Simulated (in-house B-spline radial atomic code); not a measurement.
# Ts¹⁰⁺: excited configurations in jj coupling

Aim: the energies of several excited configurations of Ts¹⁰⁺ above a reference configuration, each from its own self-consistent run.

Program: in-house B-spline radial atomic code version 1. Level of theory: Dirac-Hartree-Fock, average of configuration, Fermi nucleus, basis-set limit. These are calculated values, not measurements, unless marked.

## 1. Starting point

| Item | Value |
| --- | --- |
| element | tennessine (Z = 117) |
| charge | +10 |
| electrons | 107 |
| configuration | 1s2 2s2 2p6 3s2 3p6 3d10 4s2 4p6 4d10 4f14 5s2 5p6 5d10 5f14 6s2 6p6 6d-4 6d+1 7s2 |
| Hamiltonian | Dirac-Coulomb |
| nucleus | Fermi, rms radius 6.129 fm |

In configurations, a minus sign after the shell means j = l − 1/2 and a plus sign j = l + 1/2; the count of electrons follows.

The configuration is taken from the isoelectronic series, and need not be the lowest at this charge.

Settings of the run:

```ini
Z = 117
electrons = 107.0
configuration = 1s2 2s2 2p6 3s2 3p6 3d10 4s2 4p6 4d10 4f14 5s2 5p6 5d10 5f14 6s2 6p6 6d-4 6d+1 7s2
hamiltonian = dirac
method = hf
spin_polarised = False
nucleus = fermi
rms_radius = 6.128898200322215
mass_number = 294
atomic_mass = 294.21084
speed_of_light = 137.035999084
```

The reference is known from an earlier run: -53465.793792 hartree in all. Up to eight levels, counted from the top:

```
orbital  occupation  energy (eV)  <r> (bohr)
  6s1/2           2      -371.49      0.8201
  6p1/2           2      -321.29      0.8625
  5f5/2           6      -308.09      0.6160
  5f7/2           8      -297.98      0.6275
  6p3/2           4      -241.16       1.042
  6d3/2           4      -177.42       1.185
  6d5/2           1      -168.95       1.240
  7s1/2           2      -148.96       1.588
```

## 2. Configuration 1s2 2s2 2p6 3s2 3p6 3d10 4s2 4p6 4d10 4f14 5s2 5p6 5d10 5f-5 5f+8 6s2 6p6 6d-3 6d+2 7s2 11p+1

Settings of the run:

```ini
Z = 117
electrons = 107.0
configuration = 1s2 2s2 2p6 3s2 3p6 3d10 4s2 4p6 4d10 4f14 5s2 5p6 5d10 5f-5 5f+8 6s2 6p6 6d-3 6d+2 7s2 11p+1
hamiltonian = dirac
method = hf
spin_polarised = False
nucleus = fermi
rms_radius = 6.128898200322215
mass_number = 294
atomic_mass = 294.21084
speed_of_light = 137.035999084
```

The program writes no log. Results of the run, from its result record (rounded, main fields):

```text
status: converged
scf [iteration, energy, orbital gradient]:
  - [1, -53410.6714765, 4.97]
  - [2, -53449.057993, 0.695]
  - [3, -53454.8051525, 0.194]
  - [4, -53455.2513942, 0.0756]
  - [5, -53455.3019117, 0.0197]
  - [6, -53455.3065808, 0.00695]
  - [7, -53455.3071809, 0.000252]
  - [8, -53455.3071814, 4.08e-05]
  - [9, -53455.3071815, 7.84e-07]
energy [hartree]: {"total": -53455.3071815, "kinetic": 80596.5031569, "nuclear": -151321.943805, "coulomb": 17997.6082119, "exact_exchange": -727.47474482}
breit [hartree]: {"gaunt": 106.0106, "retardation": -10.52222, "frequency_dependence": -3.082855}
qed [hartree]: {"uehling": -43.67615, "wichmann_kroll": 2.81328}
recoil [hartree]: 0.0442797
orbitals [hartree, bohr; first row names the columns]:
  - ["name", "occ", "eps", "<r>"]
  - ["1s1/2", 2.0, -7994.5024, 0.0089872]
  - ["2s1/2", 2.0, -1676.2444, 0.036795]
  - ["2p1/2", 2.0, -1638.3801, 0.028065]
  - ["2p3/2", 4.0, -1122.7098, 0.042393]
  - ["3s1/2", 2.0, -463.44806, 0.098371]
  - ["3p1/2", 2.0, -443.9877, 0.090409]
  - ["3p3/2", 4.0, -317.52439, 0.11587]
  - ["3d3/2", 4.0, -286.26802, 0.098622]
  - ["3d5/2", 6.0, -266.11534, 0.10535]
  - ["4s1/2", 2.0, -142.64625, 0.21133]
  - ["4p1/2", 2.0, -132.78781, 0.20631]
  - ["4p3/2", 4.0, -95.898324, 0.25139]
  - ["4d3/2", 4.0, -80.38788, 0.24241]
  - ["4d5/2", 6.0, -74.717274, 0.25413]
  - ["4f5/2", 6.0, -54.462636, 0.23328]
  - ["4f7/2", 8.0, -52.815019, 0.23837]
  - ["5s1/2", 2.0, -44.606368, 0.41652]
  - ["5p1/2", 2.0, -39.956433, 0.42113]
  - ["5p3/2", 4.0, -29.098197, 0.50545]
  - ["5d3/2", 4.0, -22.148113, 0.52874]
  - ["5d5/2", 6.0, -20.689993, 0.55252]
  - ["5f5/2", 5.0, -12.272161, 0.60893]
  - ["5f7/2", 8.0, -11.929422, 0.62104]
  - ["6s1/2", 2.0, -14.494105, 0.81258]
  - ["6p1/2", 2.0, -12.570183, 0.85142]
  - ["6p3/2", 4.0, -9.6146565, 1.0259]
  - ["6d3/2", 3.0, -7.1596677, 1.1561]
  - ["6d5/2", 2.0, -6.8482437, 1.2071]
  - ["7s1/2", 2.0, -5.9780374, 1.5452]
  - ["11p3/2", 1.0, -0.96924545, 8.472]
sum_r [bohr^k]: {"-1": 1294.78, "1": 51.84352, "2": 113.7648}
energy_minus_base [hartree]: 10.4866103
```

It took 1.9 s on 1 thread, shared host.

energy_minus_base is the energy less that of the reference run.

## 3. 1s2 2s2 2p6 3s2 3p6 3d10 4s2 4p6 4d10 4f14 5s2 5p6 5d-4 5d+5 5f14 6s2 6p6 6d-4 6d+1 7s2 8s1

Settings of the run:

```ini
Z = 117
electrons = 107.0
configuration = 1s2 2s2 2p6 3s2 3p6 3d10 4s2 4p6 4d10 4f14 5s2 5p6 5d-4 5d+5 5f14 6s2 6p6 6d-4 6d+1 7s2 8s1
hamiltonian = dirac
method = hf
spin_polarised = False
nucleus = fermi
rms_radius = 6.128898200322215
mass_number = 294
atomic_mass = 294.21084
speed_of_light = 137.035999084
```

Results of the run:

```text
status: converged
scf [iteration, energy, orbital gradient]:
  - [1, -53403.2950908, 4.97]
  - [2, -53442.5910922, 0.72]
  - [3, -53448.9667284, 0.204]
  - [4, -53449.443201, 0.0784]
  - [5, -53449.4947928, 0.0196]
  - [6, -53449.4998229, 0.00709]
  - [7, -53449.5004835, 0.000302]
  - [8, -53449.5004843, 3.91e-05]
  - [9, -53449.5004843, 1.55e-06]
  - [10, -53449.5004843, 8.14e-08]
energy [hartree]: {"total": -53449.5004843, "kinetic": 80592.8458987, "nuclear": -151336.243188, "coulomb": 18021.1650992, "exact_exchange": -727.268294572}
breit [hartree]: {"gaunt": 105.9931, "retardation": -10.51687, "frequency_dependence": -3.081397}
qed [hartree]: {"uehling": -43.67878, "wichmann_kroll": 2.813433}
recoil [hartree]: 0.04429404
orbitals [hartree, bohr; first row names the columns]:
  - ["name", "occ", "eps", "<r>"]
  - ["1s1/2", 2.0, -7994.3967, 0.0089872]
  - ["2s1/2", 2.0, -1676.1225, 0.036795]
  - ["2p1/2", 2.0, -1638.2749, 0.028064]
  - ["2p3/2", 4.0, -1122.5685, 0.042391]
  - ["3s1/2", 2.0, -463.25353, 0.098367]
  - ["3p1/2", 2.0, -443.81062, 0.090406]
  - ["3p3/2", 4.0, -317.31649, 0.11587]
  - ["3d3/2", 4.0, -286.10449, 0.098616]
  - ["3d5/2", 6.0, -265.89989, 0.10535]
  - ["4s1/2", 2.0, -142.42755, 0.21133]
  - ["4p1/2", 2.0, -132.58552, 0.2063]
  - ["4p3/2", 4.0, -95.675621, 0.25138]
  - ["4d3/2", 4.0, -80.190465, 0.24239]
  - ["4d5/2", 6.0, -74.475417, 0.2544]
  - ["4f5/2", 6.0, -54.273694, 0.23298]
  - ["4f7/2", 8.0, -52.585148, 0.23834]
  - ["5s1/2", 2.0, -44.350048, 0.41627]
  - ["5p1/2", 2.0, -39.765367, 0.42102]
  - ["5p3/2", 4.0, -28.761504, 0.50528]
  - ["5d3/2", 4.0, -22.001286, 0.52775]
  - ["5d5/2", 5.0, -20.418819, 0.55196]
  - ["5f5/2", 6.0, -12.046526, 0.60903]
  - ["5f7/2", 8.0, -11.603822, 0.62095]
  - ["6s1/2", 2.0, -14.230563, 0.81248]
  - ["6p1/2", 2.0, -12.369484, 0.85274]
  - ["6p3/2", 4.0, -9.3178731, 1.0265]
  - ["6d3/2", 4.0, -6.9180333, 1.1573]
  - ["6d5/2", 1.0, -6.5769913, 1.2111]
  - ["7s1/2", 2.0, -5.7407502, 1.5494]
  - ["8s1/2", 1.0, -3.1753273, 2.679]
sum_r [bohr^k]: {"-1": 1294.902, "1": 46.06878, "2": 41.92129}
energy_minus_base [hartree]: 16.2933075
```

Wall time 1.8 s (1 thread, shared host).

## 4. Configuration 1s2 2s2 2p6 3s2 3p6 3d10 4s2 4p6 4d10 4f14 5s2 5p6 5d10 5f-5 5f+8 6s2 6p6 6d-2 6d+3 7s2 8d+1

Settings of the run:

```ini
Z = 117
electrons = 107.0
configuration = 1s2 2s2 2p6 3s2 3p6 3d10 4s2 4p6 4d10 4f14 5s2 5p6 5d10 5f-5 5f+8 6s2 6p6 6d-2 6d+3 7s2 8d+1
hamiltonian = dirac
method = hf
spin_polarised = False
nucleus = fermi
rms_radius = 6.128898200322215
mass_number = 294
atomic_mass = 294.21084
speed_of_light = 137.035999084
```

Results of the run:

```text
status: converged
scf [iteration, energy, orbital gradient]:
  - [1, -53411.6406954, 4.97]
  - [2, -53450.0250894, 0.672]
  - [3, -53455.6662522, 0.191]
  - [4, -53456.1076349, 0.0755]
  - [5, -53456.1579236, 0.0199]
  - [6, -53456.1625345, 0.0067]
  - [7, -53456.1631254, 0.00024]
  - [8, -53456.1631259, 3.89e-05]
  - [9, -53456.1631259, 8.95e-07]
energy [hartree]: {"total": -53456.1631259, "kinetic": 80596.7630318, "nuclear": -151338.483793, "coulomb": 18012.8429465, "exact_exchange": -727.285310826}
breit [hartree]: {"gaunt": 106.0075, "retardation": -10.52232, "frequency_dependence": -3.08298}
qed [hartree]: {"uehling": -43.67623, "wichmann_kroll": 2.813287}
recoil [hartree]: 0.04428137
orbitals [hartree, bohr; first row names the columns]:
  - ["name", "occ", "eps", "<r>"]
  - ["1s1/2", 2.0, -7994.3615, 0.0089872]
  - ["2s1/2", 2.0, -1676.101, 0.036795]
  - ["2p1/2", 2.0, -1638.234, 0.028065]
  - ["2p3/2", 4.0, -1122.569, 0.042393]
  - ["3s1/2", 2.0, -463.30172, 0.098371]
  - ["3p1/2", 2.0, -443.83998, 0.090409]
  - ["3p3/2", 4.0, -317.37871, 0.11587]
  - ["3d3/2", 4.0, -286.11656, 0.098623]
  - ["3d5/2", 6.0, -265.972, 0.10535]
  - ["4s1/2", 2.0, -142.50035, 0.21133]
  - ["4p1/2", 2.0, -132.63716, 0.20632]
  - ["4p3/2", 4.0, -95.753511, 0.25139]
  - ["4d3/2", 4.0, -80.234754, 0.24243]
  - ["4d5/2", 6.0, -74.576065, 0.25411]
  - ["4f5/2", 6.0, -54.314207, 0.23328]
  - ["4f7/2", 8.0, -52.67049, 0.23837]
  - ["5s1/2", 2.0, -44.461051, 0.41653]
  - ["5p1/2", 2.0, -39.799652, 0.4212]
  - ["5p3/2", 4.0, -28.957667, 0.5054]
  - ["5d3/2", 4.0, -21.989756, 0.52886]
  - ["5d5/2", 6.0, -20.554518, 0.55241]
  - ["5f5/2", 5.0, -12.119634, 0.60833]
  - ["5f7/2", 8.0, -11.789875, 0.62141]
  - ["6s1/2", 2.0, -14.345762, 0.81252]
  - ["6p1/2", 2.0, -12.376492, 0.84952]
  - ["6p3/2", 4.0, -9.4984336, 1.0264]
  - ["6d3/2", 2.0, -7.0030999, 1.1563]
  - ["6d5/2", 3.0, -6.7073601, 1.2062]
  - ["7s1/2", 2.0, -5.8339662, 1.5467]
  - ["8d5/2", 1.0, -2.1165254, 3.7196]
sum_r [bohr^k]: {"-1": 1294.921, "1": 47.14083, "2": 49.50246}
energy_minus_base [hartree]: 9.63066587
```

Run time: 1.8 s. Hardware: 1 thread, shared host.

## 5. Configuration 1s2 2s2 2p6 3s2 3p6 3d10 4s2 4p6 4d10 4f14 5s2 5p6 5d10 5f14 6s2 6p6 6d-1 6d+4 7s2

Settings of the run:

```ini
Z = 117
electrons = 107.0
configuration = 1s2 2s2 2p6 3s2 3p6 3d10 4s2 4p6 4d10 4f14 5s2 5p6 5d10 5f14 6s2 6p6 6d-1 6d+4 7s2
hamiltonian = dirac
method = hf
spin_polarised = False
nucleus = fermi
rms_radius = 6.128898200322215
mass_number = 294
atomic_mass = 294.21084
speed_of_light = 137.035999084
```

Results of the run:

```text
status: converged
scf [iteration, energy, orbital gradient]:
  - [1, -53423.3548382, 4.97]
  - [2, -53458.8269759, 0.683]
  - [3, -53464.499298, 0.182]
  - [4, -53464.9118443, 0.0762]
  - [5, -53464.9584164, 0.0187]
  - [6, -53464.9625628, 0.00615]
  - [7, -53464.9631088, 0.000211]
  - [8, -53464.9631092, 4.03e-05]
  - [9, -53464.9631093, 9.44e-07]
energy [hartree]: {"total": -53464.9631093, "kinetic": 80602.2892214, "nuclear": -151439.934442, "coulomb": 18102.6086483, "exact_exchange": -729.926537456}
breit [hartree]: {"gaunt": 105.9976, "retardation": -10.52061, "frequency_dependence": -3.082129}
qed [hartree]: {"uehling": -43.67386, "wichmann_kroll": 2.813139}
recoil [hartree]: 0.0442765
orbitals [hartree, bohr; first row names the columns]:
  - ["name", "occ", "eps", "<r>"]
  - ["1s1/2", 2.0, -7993.4765, 0.0089872]
  - ["2s1/2", 2.0, -1675.1836, 0.036795]
  - ["2p1/2", 2.0, -1637.3231, 0.028064]
  - ["2p3/2", 4.0, -1121.6476, 0.042392]
  - ["3s1/2", 2.0, -462.3496, 0.098371]
  - ["3p1/2", 2.0, -442.89623, 0.09041]
  - ["3p3/2", 4.0, -316.42574, 0.11588]
  - ["3d3/2", 4.0, -285.17877, 0.098629]
  - ["3d5/2", 6.0, -265.01617, 0.10535]
  - ["4s1/2", 2.0, -141.57161, 0.21136]
  - ["4p1/2", 2.0, -131.70803, 0.20634]
  - ["4p3/2", 4.0, -94.837306, 0.25144]
  - ["4d3/2", 4.0, -79.315356, 0.24252]
  - ["4d5/2", 6.0, -73.662479, 0.25417]
  - ["4f5/2", 6.0, -53.41169, 0.23309]
  - ["4f7/2", 8.0, -51.744658, 0.23848]
  - ["5s1/2", 2.0, -43.598938, 0.41705]
  - ["5p1/2", 2.0, -38.957704, 0.42197]
  - ["5p3/2", 4.0, -28.141688, 0.50665]
  - ["5d3/2", 4.0, -21.255146, 0.53106]
  - ["5d5/2", 6.0, -19.7642, 0.55474]
  - ["5f5/2", 6.0, -11.367757, 0.61374]
  - ["5f7/2", 8.0, -11.032502, 0.6283]
  - ["6s1/2", 2.0, -13.702175, 0.81927]
  - ["6p1/2", 2.0, -11.724803, 0.85584]
  - ["6p3/2", 4.0, -8.9941636, 1.0427]
  - ["6d3/2", 1.0, -6.530607, 1.1817]
  - ["6d5/2", 4.0, -6.2584735, 1.236]
  - ["7s1/2", 2.0, -5.4989703, 1.5832]
sum_r [bohr^k]: {"-1": 1295.788, "1": 44.50663, "2": 35.73895}
energy_minus_base [hartree]: 0.830682513
```

Run time: 1.6 s. Hardware: 1 thread, shared host.

## 6. 1s2 2s2 2p6 3s2 3p6 3d10 4s2 4p6 4d10 4f14 5s2 5p6 5d10 5f14 6s2 6p6 6d-2 6d+3 7s2

Settings of the run:

```ini
Z = 117
electrons = 107.0
configuration = 1s2 2s2 2p6 3s2 3p6 3d10 4s2 4p6 4d10 4f14 5s2 5p6 5d10 5f14 6s2 6p6 6d-2 6d+3 7s2
hamiltonian = dirac
method = hf
spin_polarised = False
nucleus = fermi
rms_radius = 6.128898200322215
mass_number = 294
atomic_mass = 294.21084
speed_of_light = 137.035999084
```

Results of the run:

```text
status: converged
scf [iteration, energy, orbital gradient]:
  - [1, -53423.6269174, 4.97]
  - [2, -53458.9661265, 0.672]
  - [3, -53464.7594134, 0.182]
  - [4, -53465.1760254, 0.0763]
  - [5, -53465.2223874, 0.0183]
  - [6, -53465.2265902, 0.00637]
  - [7, -53465.2271487, 0.000219]
  - [8, -53465.2271491, 4.16e-05]
  - [9, -53465.2271492, 7.88e-07]
energy [hartree]: {"total": -53465.2271492, "kinetic": 80602.9772765, "nuclear": -151443.332841, "coulomb": 18104.8641434, "exact_exchange": -729.735727725}
breit [hartree]: {"gaunt": 106.0006, "retardation": -10.52057, "frequency_dependence": -3.081939}
qed [hartree]: {"uehling": -43.67365, "wichmann_kroll": 2.813125}
recoil [hartree]: 0.04427576
orbitals [hartree, bohr; first row names the columns]:
  - ["name", "occ", "eps", "<r>"]
  - ["1s1/2", 2.0, -7993.4459, 0.0089872]
  - ["2s1/2", 2.0, -1675.1545, 0.036795]
  - ["2p1/2", 2.0, -1637.2966, 0.028064]
  - ["2p3/2", 4.0, -1121.6162, 0.042392]
  - ["3s1/2", 2.0, -462.3242, 0.098371]
  - ["3p1/2", 2.0, -442.87199, 0.09041]
  - ["3p3/2", 4.0, -316.40002, 0.11588]
  - ["3d3/2", 4.0, -285.15803, 0.098627]
  - ["3d5/2", 6.0, -264.98834, 0.10535]
  - ["4s1/2", 2.0, -141.54703, 0.21136]
  - ["4p1/2", 2.0, -131.68786, 0.20634]
  - ["4p3/2", 4.0, -94.812042, 0.25144]
  - ["4d3/2", 4.0, -79.297807, 0.24251]
  - ["4d5/2", 6.0, -73.634277, 0.25419]
  - ["4f5/2", 6.0, -53.389651, 0.2331]
  - ["4f7/2", 8.0, -51.719216, 0.23849]
  - ["5s1/2", 2.0, -43.575546, 0.41705]
  - ["5p1/2", 2.0, -38.945079, 0.42191]
  - ["5p3/2", 4.0, -28.114518, 0.50671]
  - ["5d3/2", 4.0, -21.2448, 0.53097]
  - ["5d5/2", 6.0, -19.733131, 0.55487]
  - ["5f5/2", 6.0, -11.352872, 0.61449]
  - ["5f7/2", 8.0, -11.005506, 0.62803]
  - ["6s1/2", 2.0, -13.685748, 0.81954]
  - ["6p1/2", 2.0, -11.752474, 0.85806]
  - ["6p3/2", 4.0, -8.950336, 1.0426]
  - ["6d3/2", 2.0, -6.5272676, 1.1826]
  - ["6d5/2", 3.0, -6.2421429, 1.2374]
  - ["7s1/2", 2.0, -5.4907884, 1.5847]
sum_r [bohr^k]: {"-1": 1295.817, "1": 44.46883, "2": 35.63575}
energy_minus_base [hartree]: 0.566642609
```

Run time: 1.6 s. Hardware: 1 thread, shared host.

## 7. 1s2 2s2 2p6 3s2 3p6 3d10 4s2 4p6 4d10 4f14 5s2 5p6 5d10 5f14 6s2 6p6 6d+5 7s2

Settings of the run:

```ini
Z = 117
electrons = 107.0
configuration = 1s2 2s2 2p6 3s2 3p6 3d10 4s2 4p6 4d10 4f14 5s2 5p6 5d10 5f14 6s2 6p6 6d+5 7s2
hamiltonian = dirac
method = hf
spin_polarised = False
nucleus = fermi
rms_radius = 6.128898200322215
mass_number = 294
atomic_mass = 294.21084
speed_of_light = 137.035999084
```

Results of the run:

```text
status: converged
scf [iteration, energy, orbital gradient]:
  - [1, -53423.0926695, 4.97]
  - [2, -53458.8745867, 0.69]
  - [3, -53464.2556936, 0.184]
  - [4, -53464.6601094, 0.0761]
  - [5, -53464.707435, 0.0195]
  - [6, -53464.7114439, 0.00615]
  - [7, -53464.7119645, 0.000199]
  - [8, -53464.711965, 3.83e-05]
  - [9, -53464.711965, 1.06e-06]
energy [hartree]: {"total": -53464.711965, "kinetic": 80601.6116167, "nuclear": -151436.578003, "coulomb": 18100.7865224, "exact_exchange": -730.532101496}
breit [hartree]: {"gaunt": 105.9947, "retardation": -10.52065, "frequency_dependence": -3.08232}
qed [hartree]: {"uehling": -43.67407, "wichmann_kroll": 2.813153}
recoil [hartree]: 0.04427738
orbitals [hartree, bohr; first row names the columns]:
  - ["name", "occ", "eps", "<r>"]
  - ["1s1/2", 2.0, -7993.5067, 0.0089872]
  - ["2s1/2", 2.0, -1675.2124, 0.036795]
  - ["2p1/2", 2.0, -1637.3492, 0.028064]
  - ["2p3/2", 4.0, -1121.6786, 0.042392]
  - ["3s1/2", 2.0, -462.37464, 0.098371]
  - ["3p1/2", 2.0, -442.92011, 0.09041]
  - ["3p3/2", 4.0, -316.45113, 0.11588]
  - ["3d3/2", 4.0, -285.19913, 0.09863]
  - ["3d5/2", 6.0, -265.04368, 0.10535]
  - ["4s1/2", 2.0, -141.59586, 0.21136]
  - ["4p1/2", 2.0, -131.72785, 0.20635]
  - ["4p3/2", 4.0, -94.86225, 0.25143]
  - ["4d3/2", 4.0, -79.332552, 0.24254]
  - ["4d5/2", 6.0, -73.690379, 0.25416]
  - ["4f5/2", 6.0, -53.433389, 0.23309]
  - ["4f7/2", 8.0, -51.76978, 0.23848]
  - ["5s1/2", 2.0, -43.622026, 0.41705]
  - ["5p1/2", 2.0, -38.969993, 0.42203]
  - ["5p3/2", 4.0, -28.168577, 0.50658]
  - ["5d3/2", 4.0, -21.265164, 0.53115]
  - ["5d5/2", 6.0, -19.795014, 0.55461]
  - ["5f5/2", 6.0, -11.382363, 0.613]
  - ["5f7/2", 8.0, -11.059238, 0.62857]
  - ["6s1/2", 2.0, -13.718333, 0.819]
  - ["6p1/2", 2.0, -11.696967, 0.85362]
  - ["6p3/2", 4.0, -9.0378611, 1.0428]
  - ["6d5/2", 5.0, -6.2746398, 1.2346]
  - ["7s1/2", 2.0, -5.5070317, 1.5817]
sum_r [bohr^k]: {"-1": 1295.76, "1": 44.54374, "2": 35.83996}
energy_minus_base [hartree]: 1.08182674
```

Wall time 1.5 s (1 thread, shared host).

## 8. The excitation energies

| net move | configuration | energy above the reference (eV) | largest <r> (bohr) |
| --- | --- | --- | --- |
| 2×6d3/2 → 2×6d5/2 | 1s2 2s2 2p6 3s2 3p6 3d10 4s2 4p6 4d10 4f14 5s2 5p6 5d10 5f14 6s2 6p6 6d-2 6d+3 7s2 | 15.419 | 1.58 |
| 3×6d3/2 → 3×6d5/2 | 1s2 2s2 2p6 3s2 3p6 3d10 4s2 4p6 4d10 4f14 5s2 5p6 5d10 5f14 6s2 6p6 6d-1 6d+4 7s2 | 22.604 | 1.58 |
| 4×6d3/2 → 4×6d5/2 | 1s2 2s2 2p6 3s2 3p6 3d10 4s2 4p6 4d10 4f14 5s2 5p6 5d10 5f14 6s2 6p6 6d+5 7s2 | 29.438 | 1.58 |
| 5f5/2, 2×6d3/2 → 2×6d5/2, 8d5/2 | 1s2 2s2 2p6 3s2 3p6 3d10 4s2 4p6 4d10 4f14 5s2 5p6 5d10 5f-5 5f+8 6s2 6p6 6d-2 6d+3 7s2 8d+1 | 262.06 | 3.72 |
| 5f5/2, 6d3/2 → 11p3/2, 6d5/2 | 1s2 2s2 2p6 3s2 3p6 3d10 4s2 4p6 4d10 4f14 5s2 5p6 5d10 5f-5 5f+8 6s2 6p6 6d-3 6d+2 7s2 11p+1 | 285.36 | 8.47 |
| 5d5/2 → 8s | 1s2 2s2 2p6 3s2 3p6 3d10 4s2 4p6 4d10 4f14 5s2 5p6 5d-4 5d+5 5f14 6s2 6p6 6d-4 6d+1 7s2 8s1 | 443.36 | 2.68 |

What this shows: At the bottom stands 2×6d3/2 → 2×6d5/2 (15.419 eV), at the top 5d5/2 → 8s (443.36 eV). 3 of them lie more than 2 % above the ionisation threshold that Koopmans' theorem gives (148.96 eV), where such states can decay by emitting an electron. Two partly filled shells share a symmetry and can mix in the average, which may lower the energy, for: 5f5/2, 2×6d3/2 → 2×6d5/2, 8d5/2; 5d5/2 → 8s. These are averages over configurations, without correlation, not spectroscopic levels.
